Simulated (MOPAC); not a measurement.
# PM6-D3H4 run of C2H6AlClO (SMILES C[CH2][Al]([OH])[Cl])

What is the adiabatic ionisation energy of C2H6AlClO at PM6-D3H4? 

Program for the calculation: MOPAC 23.2.5.

8 further runs of the same task are left out: 1 that didn't finish, 7 set aside as unsound or not needed.

## (1) The system as given

C2H6AlClO: 11 atoms, total charge 0, spin state singlet. As SMILES, `C[CH2][Al]([OH])[Cl]`. All atoms were displaced at random from a relaxed shape. The run starts from this shape.

Bond lengths: C1–C2 1.525 Å, C2–Al3 1.951 Å, Al3–O4 1.718 Å, Al3–Cl5 2.093 Å, C1–H6 1.079 Å, C1–H7 1.087 Å, C1–H8 1.077 Å, C2–H9 1.094 Å, C2–H10 1.111 Å, O4–H11 0.929 Å. Some angles: C1–C2–Al3 115.9°, C2–Al3–O4 119.4°, C2–Al3–Cl5 121.5°, O4–Al3–Cl5 119.1°, C1–C2–H9 111.0°, C1–C2–H10 111.0°, Al3–C2–H9 105.8°, Al3–C2–H10 107.4°, C2–C1–H6 112.5°, C2–C1–H7 110.3°.

## (2) A structure relaxation at PM6-D3H4

File calc.mop:

```
PM6-D3H4 BONDS DISP PRECISE CYCLES=300 GNORM=0.02 AUX(PRECISION=9) THREADS=1
C2H6AlClO charge 0

C     -0.706587    -0.195669    -1.518651
C     -0.083248    -0.753068    -0.243682
Al     0.495909     0.567139     1.071525
O      1.234588     0.038200     2.529824
Cl     0.230791     2.618545     0.751212
H     -0.038270     0.462155    -2.051904
H     -1.594910     0.384945    -1.282063
H     -1.000460    -0.972482    -2.203895
H      0.800749    -1.355518    -0.470842
H     -0.781724    -1.448264     0.269737
H      1.525570     0.639385     3.174936
```

Run with:

```bash
mopac calc.mop
```

calc.out:

```text
MOPAC v23.2.5
PM6-D3H4 CALCULATION RESULTS
[...]
 *  GNORM      - EXIT WHEN GRADIENT NORM DROPS BELOW 0.020
[...]
           Empirical Formula: C2 H6 O Al Cl  =    11 atoms
      MOLECULAR POINT GROUP   :   Cs
[...]
 CYCLE:     1 TIME:   0.016 TIME LEFT:  2.00D  GRAD.:    70.671 HEAT: -125.5691
[...]
 CYCLE:    50 TIME:   0.004 TIME LEFT:  2.00D  GRAD.:     0.018 HEAT: -130.7142
[...]
     SCF FIELD WAS ACHIEVED
[...]
                              SUM =       -130.71416 KCAL/MOL = FINAL HEAT OF FORMATION
          TOTAL ENERGY            =       -927.56340 EV
          ELECTRONIC ENERGY       =      -2810.76970 EV
          CORE-CORE REPULSION     =       1883.20630 EV
          COSMO AREA              =        136.26 SQUARE ANGSTROMS
          COSMO VOLUME            =        129.38 CUBIC ANGSTROMS
          GRADIENT NORM           =          0.01766          =       0.00532 PER ATOM
          IONIZATION POTENTIAL    =         10.830628 EV
          HOMO LUMO ENERGIES (EV) =        -10.831  1.634
          NO. OF FILLED LEVELS    =         15
          MOLECULAR WEIGHT        =        108.5033         POINT GROUP:  Cs
[...]
                             CARTESIAN COORDINATES
   1    C       -0.693004465    -0.114672644    -1.454198043
   2    C       -0.077537136    -0.828038457    -0.263341480
   3   Al        0.479694262     0.481855746     1.029389384
   4    O        1.227867858     0.124797117     2.546369107
   5   Cl        0.243987520     2.549461762     0.753305964
   6    H        0.036661060     0.567626036    -1.951864817
   7    H       -1.591463892     0.479917627    -1.162982586
   8    H       -1.015527133    -0.876818304    -2.204358303
   9    H        0.823080920    -1.415592824    -0.558571159
  10    H       -0.812571664    -1.502720236     0.234649201
  11    H        1.436575848     0.942961852     3.064136446
           Empirical Formula: C2 H6 O Al Cl  =    11 atoms
[...]
              NET ATOMIC CHARGES AND DIPOLE CONTRIBUTIONS
  ATOM NO.   TYPE          CHARGE      No. of ELECS.   s-Pop       p-Pop       d-Pop
    1          C          -0.402473        4.4025     1.07713     3.32534
    2          C          -0.493742        4.4937     1.10981     3.38393
    3         Al           0.875347        2.1247     0.85380     1.19917     0.07169
    4          O          -0.655715        6.6557     1.81812     4.83759
    5         Cl          -0.407274        7.4073     1.98911     5.41455     0.00362
    6          H           0.145016        0.8550     0.85498
    7          H           0.144915        0.8551     0.85509
    8          H           0.140828        0.8592     0.85917
    9          H           0.161747        0.8383     0.83825
   10          H           0.161774        0.8382     0.83823
   11          H           0.329577        0.6704     0.67042
 DIPOLE           X         Y         Z       TOTAL
 POINT-CHG.    -0.291    -1.807    -0.791     1.994
 HYBRID         0.043     0.465     0.136     0.487
 SUM           -0.248    -1.342    -0.655     1.514
[...]
 * JOB ENDED NORMALLY *
[...]
```

It took 0.57 s on 1 thread of AMD EPYC 7R43 (Zen 3), shared host.

The path in brief:

| step | energy from the first frame kept (eV) | largest force (eV/Å) |
| --- | --- | --- |
| 0 | 0.0000 | 1.2660 |
| 2 | -0.0883 | 1.5340 |
| 4 | -0.1613 | 0.6136 |
| 6 | -0.1810 | 0.2505 |
| 8 | -0.1917 | 0.1517 |
| 10 | -0.2034 | 0.1978 |
| 12 | -0.2139 | 0.1367 |
| 14 | -0.2176 | 0.0921 |
| 16 | -0.2196 | 0.0639 |
| 18 | -0.2211 | 0.0445 |
| 20 | -0.2218 | 0.0337 |
| 22 | -0.2227 | 0.0372 |
| 24 | -0.2230 | 0.0140 |
| 26 | -0.2230 | 0.0072 |
| 28 | -0.2231 | 0.0062 |
| 30 | -0.2231 | 0.0032 |
| 32 | -0.2231 | 0.0032 |
| 34 | -0.2231 | 0.0032 |
| 36 | -0.2231 | 0.0039 |
| 38 | -0.2231 | 0.0046 |
| 40 | -0.2231 | 0.0027 |
| 42 | -0.2231 | 0.0017 |
| 44 | -0.2231 | 0.0024 |
| 46 | -0.2231 | 0.0028 |
| 48 | -0.2231 | 0.0006 |
| 49 | -0.2231 | 0.0004 |

After the run. Bond lengths: C1–C2 1.518 Å, C2–Al3 1.923 Å, Al3–O4 1.729 Å, Al3–Cl5 2.099 Å, C1–H6 1.116 Å, C1–H7 1.116 Å, C1–H8 1.117 Å, C2–H9 1.115 Å, C2–H10 1.115 Å, O4–H11 0.990 Å. Some angles: C1–C2–Al3 108.9°, C2–Al3–O4 125.1°, C2–Al3–Cl5 123.4°, O4–Al3–Cl5 111.6°, C1–C2–H9 111.5°, C1–C2–H10 111.5°, Al3–C2–H9 107.6°, Al3–C2–H10 107.6°, C2–C1–H6 111.8°, C2–C1–H7 111.8°.

## (3) The doublet cation: a structure relaxation at PM6-D3H4

File calc.mop:

```
CHARGE=1 DOUBLET CYCLES=300 DISP UHF GNORM=0.05 PM6-D3H4 AUX(PRECISION=9) THREADS=1
job C2H6AlClO

C     -0.693004 1    -0.114673 1    -1.454198 1
C     -0.077537 1    -0.828038 1    -0.263341 1
Al     0.479694 1     0.481856 1     1.029389 1
O      1.227868 1     0.124797 1     2.546369 1
Cl     0.243988 1     2.549462 1     0.753306 1
H      0.036661 1     0.567626 1    -1.951865 1
H     -1.591464 1     0.479918 1    -1.162983 1
H     -1.015527 1    -0.876818 1    -2.204358 1
H      0.823081 1    -1.415593 1    -0.558571 1
H     -0.812572 1    -1.502720 1     0.234649 1
H      1.436576 1     0.942962 1     3.064136 1
```

Run with:

```bash
mopac calc.mop
```

calc.out:

```text
MOPAC v23.2.5
PM6-D3H4 CALCULATION RESULTS
[...]
 *  GNORM      - EXIT WHEN GRADIENT NORM DROPS BELOW 0.050
[...]
           Empirical Formula: C2 H6 O Al Cl  =    11 atoms
      MOLECULAR POINT GROUP   :   Cs
[...]
 CYCLE:     1 TIME:   0.031 TIME LEFT:  2.00D  GRAD.:   214.788 HEAT:  111.9335
[...]
 CYCLE:    42 TIME:   0.012 TIME LEFT:  2.00D  GRAD.:     0.048 HEAT:  84.37360
[...]
     SCF FIELD WAS ACHIEVED
[...]
                              SUM =         84.37360 KCAL/MOL = FINAL HEAT OF FORMATION
          TOTAL ENERGY            =       -918.21146 EV
          ELECTRONIC ENERGY       =      -2826.79456 EV
          CORE-CORE REPULSION     =       1908.58310 EV
          COSMO AREA              =        135.93 SQUARE ANGSTROMS
          COSMO VOLUME            =        130.21 CUBIC ANGSTROMS
          GRADIENT NORM           =          0.04777          =       0.01440 PER ATOM
          IONIZATION POTENTIAL    =         15.350455 EV
          ALPHA SOMO LUMO (EV)    =        -15.350 -4.285
          BETA  SOMO LUMO (EV)    =        -16.144 -7.140
          NO. OF ALPHA ELECTRONS  =         15
          NO. OF BETA  ELECTRONS  =         14
          MOLECULAR WEIGHT        =        108.5033         POINT GROUP:  Cs
[...]
                             CARTESIAN COORDINATES
   1    C       -0.608760044    -0.042600083    -1.264103786
   2    C       -0.047568481    -0.875232453    -0.213905920
   3   Al        0.531484323     0.758368370     1.165150709
   4    O        1.151365608    -0.238864202     2.363967195
   5   Cl        0.100724117     2.592979301     0.445907185
   6    H        0.113452665     0.620783960    -1.811078560
   7    H       -1.541636956     0.524862209    -1.002443441
   8    H       -0.955724808    -0.802951470    -2.064188396
   9    H        0.964810598    -1.310000929    -0.341920074
  10    H       -0.726118528    -1.409051291     0.482558710
  11    H        1.514219848     0.245991469     3.178645619
           Empirical Formula: C2 H6 O Al Cl  =    11 atoms
[...]
              NET ATOMIC CHARGES AND DIPOLE CONTRIBUTIONS
  ATOM NO.   TYPE          CHARGE      No. of ELECS.   s-Pop       p-Pop       d-Pop
    1          C          -0.498408        4.4984     1.09067     3.40774
    2          C          -0.272131        4.2721     1.15682     3.11531
    3         Al           1.130938        1.8691     0.74915     1.03807     0.08184
    4          O          -0.579353        6.5794     1.81847     4.76088
    5         Cl          -0.195828        7.1958     1.98802     5.20317     0.00464
    6          H           0.203587        0.7964     0.79641
    7          H           0.203392        0.7966     0.79661
    8          H           0.258699        0.7413     0.74130
    9          H           0.192649        0.8074     0.80735
   10          H           0.192980        0.8070     0.80702
   11          H           0.363476        0.6365     0.63652
 DIPOLE           X         Y         Z       TOTAL
 POINT-CHG.     0.157    -2.599     0.092     2.605
 HYBRID        -0.122     0.046    -0.252     0.284
 SUM            0.035    -2.553    -0.160     2.558
[...]
                    (S**2)  =    0.753402
[...]
 * JOB ENDED NORMALLY *
[...]
```

Wall time 0.55 s (1 thread of AMD EPYC 7R43 (Zen 3), shared host).

The path in brief:

| step | energy from the first frame kept (eV) | largest force (eV/Å) |
| --- | --- | --- |
| 0 | 0.0000 | 6.2860 |
| 2 | -0.8014 | 1.4333 |
| 4 | -0.8744 | 0.6237 |
| 6 | -0.9319 | 0.5173 |
| 8 | -1.0357 | 0.7050 |
| 10 | -1.1429 | 0.8301 |
| 12 | -1.1733 | 0.4816 |
| 14 | -1.1832 | 0.0877 |
| 16 | -1.1874 | 0.0886 |
| 18 | -1.1897 | 0.0548 |
| 20 | -1.1927 | 0.1333 |
| 22 | -1.1946 | 0.0384 |
| 24 | -1.1948 | 0.0195 |
| 26 | -1.1949 | 0.0101 |
| 28 | -1.1950 | 0.0146 |
| 30 | -1.1950 | 0.0137 |
| 32 | -1.1951 | 0.0147 |
| 34 | -1.1951 | 0.0106 |
| 36 | -1.1951 | 0.0035 |
| 38 | -1.1951 | 0.0020 |
| 40 | -1.1951 | 0.0011 |
| 41 | -1.1951 | 0.0013 |

After the run. Bond lengths: C1–C2 1.453 Å, C2–Al3 2.215 Å, Al3–O4 1.678 Å, Al3–Cl5 2.017 Å, C1–H6 1.123 Å, C1–H7 1.123 Å, C1–H8 1.157 Å, C2–H9 1.109 Å, C2–H10 1.109 Å, O4–H11 1.015 Å. Some angles: C1–C2–Al3 97.4°, C2–Al3–O4 95.9°, C2–Al3–Cl5 113.1°, O4–Al3–Cl5 150.9°, C1–C2–H9 119.6°, C1–C2–H10 119.6°, Al3–C2–H9 97.0°, Al3–C2–H10 97.1°, C2–C1–H6 116.2°, C2–C1–H7 116.2°.

## (4) Outcome

Level: PM6-D3H4.

| quantity | value |
| --- | --- |
| run 1, PM6-D3H4: total energy at the end | -34.08733 Eh |
| run 1, PM6-D3H4: dipole moment | 1.51 D |
| run 1, PM6-D3H4: HOMO energy | -10.83 eV |
| run 1, PM6-D3H4: LUMO energy | 1.63 eV |
| run 1, PM6-D3H4: HOMO–LUMO gap | 12.46 eV |
| run 1, PM6-D3H4: dispersion energy | -4.11 kJ/mol |
| run 1, PM6-D3H4: heat of formation | -130.7 kcal/mol |
| doublet cation: total energy at the end | -33.74365 Eh |
| doublet cation: HOMO energy (over α and β) | -15.35 eV |
| doublet cation: LUMO energy (over α and β) | -7.14 eV |
| doublet cation: dispersion energy | -4.24 kJ/mol |
| doublet cation: heat of formation | 84.4 kcal/mol |
| doublet cation: ⟨S²⟩ | 0.753 |
| adiabatic ionisation energy (to the doublet cation, no zero-point term) | 9.327 eV |

What this shows: The adiabatic ionisation energy (to the doublet cation, no zero-point term) is 9.33 eV (900 kJ/mol). The optimisation (run 1, PM6-D3H4) took 49 steps and changed the energy by -0.223 eV. The optimisation (doublet cation) took 41 steps and changed the energy by -1.195 eV.
